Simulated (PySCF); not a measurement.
**C₄H₄BFO₃: a tour of settings**

Which settings matter for C₄H₄BFO₃ (`OB(O)c1ccc(F)o1`), and how do bad ones show?

The runs use PySCF 2.14.0, with density-fitted response routines of our own; the level of theory stands in each step. All values are computed, except where a source is named. Atoms are numbered from 0 throughout.

## (1) The starting structure

13 atoms, charge 0, multiplicity 1; geometry from: GFN2-xTB.

Bonds of the start (Å): O0–B1 1.36, B1–O2 1.34, B1–C3 1.57, C3–C4 1.38, C4–C5 1.41, C5–C6 1.36, C6–F7 1.33, C6–O8 1.33, O8–C3 1.36, O0–H9 0.95, O2–H10 0.96, C4–H11 1.07, C5–H12 1.07.

## (2) TDDFT and polarisability: wB97X/def2-SVPD

Job settings and geometry (Å):

```
{"job": {"kind": "uv", "xc": "wB97X", "basis": "def2-SVPD", "nstates": 12, "ntriplets": 0, "tda": false, "scf": {"aux": "def2-qzvpp-jkfit"}, "grid": 4}, "charge": 0, "multiplicity": 1}
O     -2.521293    -0.136345    -0.645652
B     -1.637734     0.012921     0.378244
O     -2.104078     0.169660     1.627484
C     -0.088245     0.010500     0.133477
C      0.641733    -0.129148    -1.023662
C      2.010687    -0.047980    -0.681449
C      2.000753     0.134803     0.665767
F      3.009430     0.279321     1.516360
O      0.777501     0.173266     1.173539
H     -2.150028    -0.242210    -1.518787
H     -3.059831     0.163186     1.694529
H      0.254688    -0.272596    -2.012897
H      2.862028    -0.114892    -1.324681
```

Method: TDDFT wB97X/def2-SVPD, vertical, gas phase, core orbitals frozen in the response.

Started as:

```
$ OMP_NUM_THREADS=1 python probes_run.py task.json out
```

One launch serves the whole session: the jobs run in the order shown.

What it wrote:

```text
final grid: 318984 points
cycle   1  E = -504.6138381417  dE =  2.182e+00  |g| = 1.005e+00  |ddm| = 6.993e+00
cycle   2  E = -504.6380772637  dE = -2.424e-02  |g| = 1.031e+00  |ddm| = 2.422e+00
cycle   3  E = -504.8205113598  dE = -1.824e-01  |g| = 6.801e-02  |ddm| = 1.193e+00
cycle   4  E = -504.8214897521  dE = -9.784e-04  |g| = 3.958e-02  |ddm| = 2.206e-01
cycle   5  E = -504.8218261043  dE = -3.364e-04  |g| = 1.498e-02  |ddm| = 8.160e-02
cycle   6  E = -504.8218847146  dE = -5.861e-05  |g| = 3.362e-03  |ddm| = 3.379e-02
cycle   7  E = -504.8218889242  dE = -4.210e-06  |g| = 1.558e-03  |ddm| = 8.398e-03
cycle   8  E = -504.8218905147  dE = -1.591e-06  |g| = 4.588e-04  |ddm| = 5.115e-03
cycle   9  E = -504.8218906905  dE = -1.757e-07  |g| = 2.183e-04  |ddm| = 2.029e-03
cycle  10  E = -504.8218907083  dE = -1.783e-08  |g| = 5.168e-05  |ddm| = 5.838e-04
cycle  11  E = -504.8218907098  dE = -1.511e-09  |g| = 2.122e-05  |ddm| = 2.394e-04
cycle  12  E = -504.8218907100  dE = -1.597e-10  |g| = 7.270e-06  |ddm| = 6.347e-05
converged SCF energy = -504.8218907100

Static polarisability (au): isotropic 69.312, principal 45.438 71.835 90.664

Singlet excitations
state   eV       nm        f      main configurations
  1   5.7367    216.1   0.29959   H->L 0.97
  2   6.7038    184.9   0.00121   H->L+1 0.65, H->L+3 0.25
  3   7.1202    174.1   0.00066   H-1->L 0.51, H->L+4 0.43
  4   7.1471    173.5   0.01104   H->L+2 0.36, H->L+3 0.33, H->L+1 0.14
  5   7.9849    155.3   0.31634   H->L+4 0.52, H-1->L 0.42
  6   8.1094    152.9   0.00615   H->L+5 0.33, H->L+2 0.26, H->L+3 0.25
  7   8.1138    152.8   0.00011   H-3->L 0.88
  8   8.4383    146.9   0.00063   H->L+5 0.37, H->L+2 0.16
  9   8.6883    142.7   0.06478   H-1->L+3 0.39, H-1->L+1 0.27, H->L+6 0.12
 10   8.7763    141.3   0.00407   H->L+6 0.49, H-1->L+1 0.14, H->L+16 0.09
 11   8.8450    140.2   0.09967   H-2->L 0.55, H->L+7 0.22, H-1->L+4 0.09
 12   8.8632    139.9   0.00269   H-2->L+1 0.68
```

Wall time 94 s (1 thread of Arm Neoverse V2, shared host); peak memory 0.99 GiB.

Frontier orbitals and where they lie:

```tsv
orbital	eV	atoms
HOMO−3	-12.61	O0 26 %, C3 22 %, B1 16 %
HOMO−2	-12.17	O2 46 %, O0 40 %, B1 8 %
HOMO−1	-11.09	C4 28 %, C5 27 %, O8 24 %
HOMO	-9.09	C3 28 %, C6 20 %, C5 16 %
LUMO	1.44	C4 20 %, C3 19 %, B1 14 %
LUMO+1	1.64	B1 52 %, O0 13 %, H9 7 %
LUMO+2	2.60	O0 27 %, O2 16 %, H11 10 %
```

With each of the 12 states as a Gaussian band of 0.4 eV half-width at 1/e, the curve within the window shown has maxima at 216 nm (ε 12,000), 155 nm (ε 13,000), 142 nm (ε 7,000) L/(mol cm). Beyond the last state computed it falls off for lack of states. The curve at chosen wavelengths:

nm, ε (L/mol/cm) and a bar:
```
      135       2914 ######
      139       6279 ##############
      143       6883 ################
      148       7855 ##################
      152      11879 ############################
      156      12909 ##############################
      160       8819 ####################
      165       3193 #######
      169       1228 ##
      173        659 #
      177        466 #
      182        284 
      186        216 
      190        354 
      194        945 ##
      199       2818 ######
      203       5361 ############
      207       8363 ###################
      211      10901 #########################
      216      12129 ############################
      220      11264 ##########################
      224       9226 #####################
      228       6754 ###############
      233       3975 #########
      237       2356 #####
      241       1291 ###
```

Leading natural transition orbitals of singlet state 5: the hole lies on C3 35 %; C4, C6 about 18 % each; C5 7 %; the particle on C5 20 %; H12 16 %; C6 16 %.

Leading natural transition orbitals of singlet state 1: the hole lies on C3 32 %; C6 24 %; C5 16 %; the particle on C3, C4 about 19 % each; B1 18 %; C6 13 %.

Further results of this job:

```tsv
property	computed
dipole moment (D)	2.93
polarisability (Å³)	10.27
HOMO–LUMO gap (eV)	10.52
−ε(HOMO) (eV)	9.09
```

Orbitals, density, ELF and potential are computed afterwards from the orbital file.

Frontier orbitals at wB97X/def2-SVPD, with the share of their density that lies nearest to each atom:

```tsv
orbital	energy (eV)	lies on
HOMO	-9.09	C3 32 %; C6 24 %; C5 15 %
LUMO	1.44	C3, C4 about 18 % each; B1 19 %; C6 14 %
```

ELF in a plane through or near 13 of the atoms.

Ten even steps from '0' (0.00) to '9' (1.00):
```
0000000000000000000000000000
0000000000000000000000000000
0000000000000000000000000000
0000000000048740000000000000
0000000000299990014300000000
0000057300399991079831100000
0000599941389981089965410000
0000899985733640048588620000
0000699943823863238378620000
0000146621547516813754200000
0000000488403166876210000000
0000000232357737714744410000
0000267761766750056389960000
0000378273378860068589850000
0000268682068850068865410000
0000025762014310035520000000
0000002320000000001100000000
0000000000000000000000000000
0000000000000000000000000000
0000000000000000000000000000
```
The map spans 11.7 Å across and 9.2 Å up, centred on the molecule. Atoms in the plane (x, y in Å): O0 (2.4, 0.9), B1 (1.7, -0.2), O2 (2.3, -1.4), C3 (0.1, -0.1), C4 (-0.8, 1.0), C5 (-2.1, 0.5), C6 (-1.9, -0.9), F7 (-2.8, -1.9), O8 (-0.6, -1.3), H9 (2.0, 1.8), H10 (3.2, -1.4), H11 (-0.5, 2.0), H12 (-3.0, 1.0).

On the surface of density 0.002 e/bohr³ the electrostatic potential runs from -1.44 V near O2 to 2.57 V near H9.

## (3) NMR shieldings: HCTH407/6-31G

Same as in step 2 but for these lines:

```diff
@@ -1,2 +1,2 @@
-{"job": {"kind": "uv", "xc": "wB97X", "basis": "def2-SVPD", "nstates": 12, "ntriplets": 0, "tda": false, "scf": {"aux": "def2-qzvpp-jkfit"}, "grid": 4}, "charge": 0, "multiplicity": 1}
+{"job": {"kind": "nmr", "xc": "HCTH407", "basis": "6-31G", "pop": false}, "charge": 0, "multiplicity": 1}
 O     -2.521293    -0.136345    -0.645652
```

Method: GIAO HCTH407/6-31G NMR shielding, non-relativistic, gas phase.

What it wrote:

```text
coarse grid: 12256 points
cycle   1  E = -504.7632680511  dE =  1.860e+00  |g| = 1.221e+00  |ddm| = 4.005e+00
cycle   2  E = -504.0073908368  dE =  7.559e-01  |g| = 2.260e+00  |ddm| = 3.399e+00
cycle   3  E = -505.0537301449  dE = -1.046e+00  |g| = 2.146e-01  |ddm| = 2.401e+00
cycle   4  E = -505.0609248648  dE = -7.195e-03  |g| = 1.467e-01  |ddm| = 3.549e-01
cycle   5  E = -505.0653086421  dE = -4.384e-03  |g| = 5.631e-02  |ddm| = 1.970e-01
cycle   6  E = -505.0661054270  dE = -7.968e-04  |g| = 1.500e-02  |ddm| = 7.353e-02
cycle   7  E = -505.0661512219  dE = -4.579e-05  |g| = 4.373e-03  |ddm| = 1.655e-02
cycle   8  E = -505.0661556066  dE = -4.385e-06  |g| = 9.233e-04  |ddm| = 4.867e-03
final grid: 122760 points
cycle   9  E = -505.0022273183  dE = -3.486e-05  |g| = 1.121e-02  |ddm| = 4.314e-02
cycle  10  E = -505.0021405002  dE =  8.682e-05  |g| = 2.375e-02  |ddm| = 2.725e-02
cycle  11  E = -505.0022500334  dE = -1.095e-04  |g| = 3.032e-03  |ddm| = 2.014e-02
cycle  12  E = -505.0022523870  dE = -2.354e-06  |g| = 7.548e-04  |ddm| = 4.094e-03
cycle  13  E = -505.0022525218  dE = -1.349e-07  |g| = 1.377e-04  |ddm| = 8.201e-04
cycle  14  E = -505.0022525255  dE = -3.665e-09  |g| = 8.175e-05  |ddm| = 2.483e-04
cycle  15  E = -505.0022525274  dE = -1.872e-09  |g| = 1.551e-05  |ddm| = 1.045e-04
cycle  16  E = -505.0022525274  dE = -6.139e-11  |g| = 5.673e-06  |ddm| = 2.221e-05
converged SCF energy = -505.0022525274

GIAO shielding tensors (ppm)
atom      isotropic    diamagn.    paramagn.     s11        s22        s33       span
  0 O      231.559     397.295    -165.736    135.622    268.551    290.504    154.882
  1 B       95.362     199.201    -103.839     82.961     96.023    107.102     24.141
  2 O      226.540     383.672    -157.132    138.697    251.432    289.490    150.794
  3 C       63.414     254.691    -191.277      2.707     68.468    119.067    116.360
  4 C       83.745     262.505    -178.760      5.774     77.744    167.718    161.944
  5 C      113.497     260.274    -146.778     70.945     93.526    176.019    105.074
  6 C       42.321     255.652    -213.331     -2.096     62.766     66.291     68.387
  7 F      278.323     466.759    -188.436    174.773    304.302    355.896    181.124
  8 O       59.297     407.834    -348.536    -81.992     33.460    226.423    308.415
  9 H       29.007      32.658      -3.651     22.451     27.294     37.276     14.825
 10 H       28.997      28.142       0.855     24.002     25.069     37.920     13.918
 11 H       26.613      32.745      -6.133     24.486     26.649     28.703      4.216
 12 H       27.680      29.177      -1.497     25.245     27.448     30.347      5.103
```

It took 17 s on 1 thread of Arm Neoverse V2, shared host.

The references, computed at this level on geometries of the same kind, shield at (ppm): 1H TMS 33.04, 13C TMS 196.6, 19F CFCl3 144.0, 17O H2O 314.4. Their shielding less the atom's gives the shift. The references are single molecules in the gas phase, so shifts against H2O, NH3, PH3, H3PO4 or CFCl3 are not on the usual liquid scales and can be off by tens of ppm. Atoms listed in one row are averaged.

```tsv
atoms	environment	σ (ppm)	δ (ppm)
C6	aromatic carbon bearing fluorine	42.3	154.3
C3	substituted aromatic carbon next to the ring oxygen	63.4	133.2
C4	aromatic CH	83.7	112.9
C5	aromatic CH	113.5	83.1
H11	hydrogen on an aromatic CH	26.61	6.43
H12	hydrogen on an aromatic CH	27.68	5.36
H9, H10	hydrogen on an oxygen bonded to B	29.00	4.04
O8	aromatic ring oxygen	59.3	255.1
O0, O2	oxygen bonded to B, H	229.0	85.4
B1	boron bonded to C, 2 O	95.4	–
F7	aryl fluorine	278.3	-134.4
```

Ring of atoms C3, C4, C5, C6, O8: NICS(0) -10.9, NICS(1) -9.5, NICS(1)zz -21.1 ppm (means of both faces).

(Part 1 of 2 ends here.)
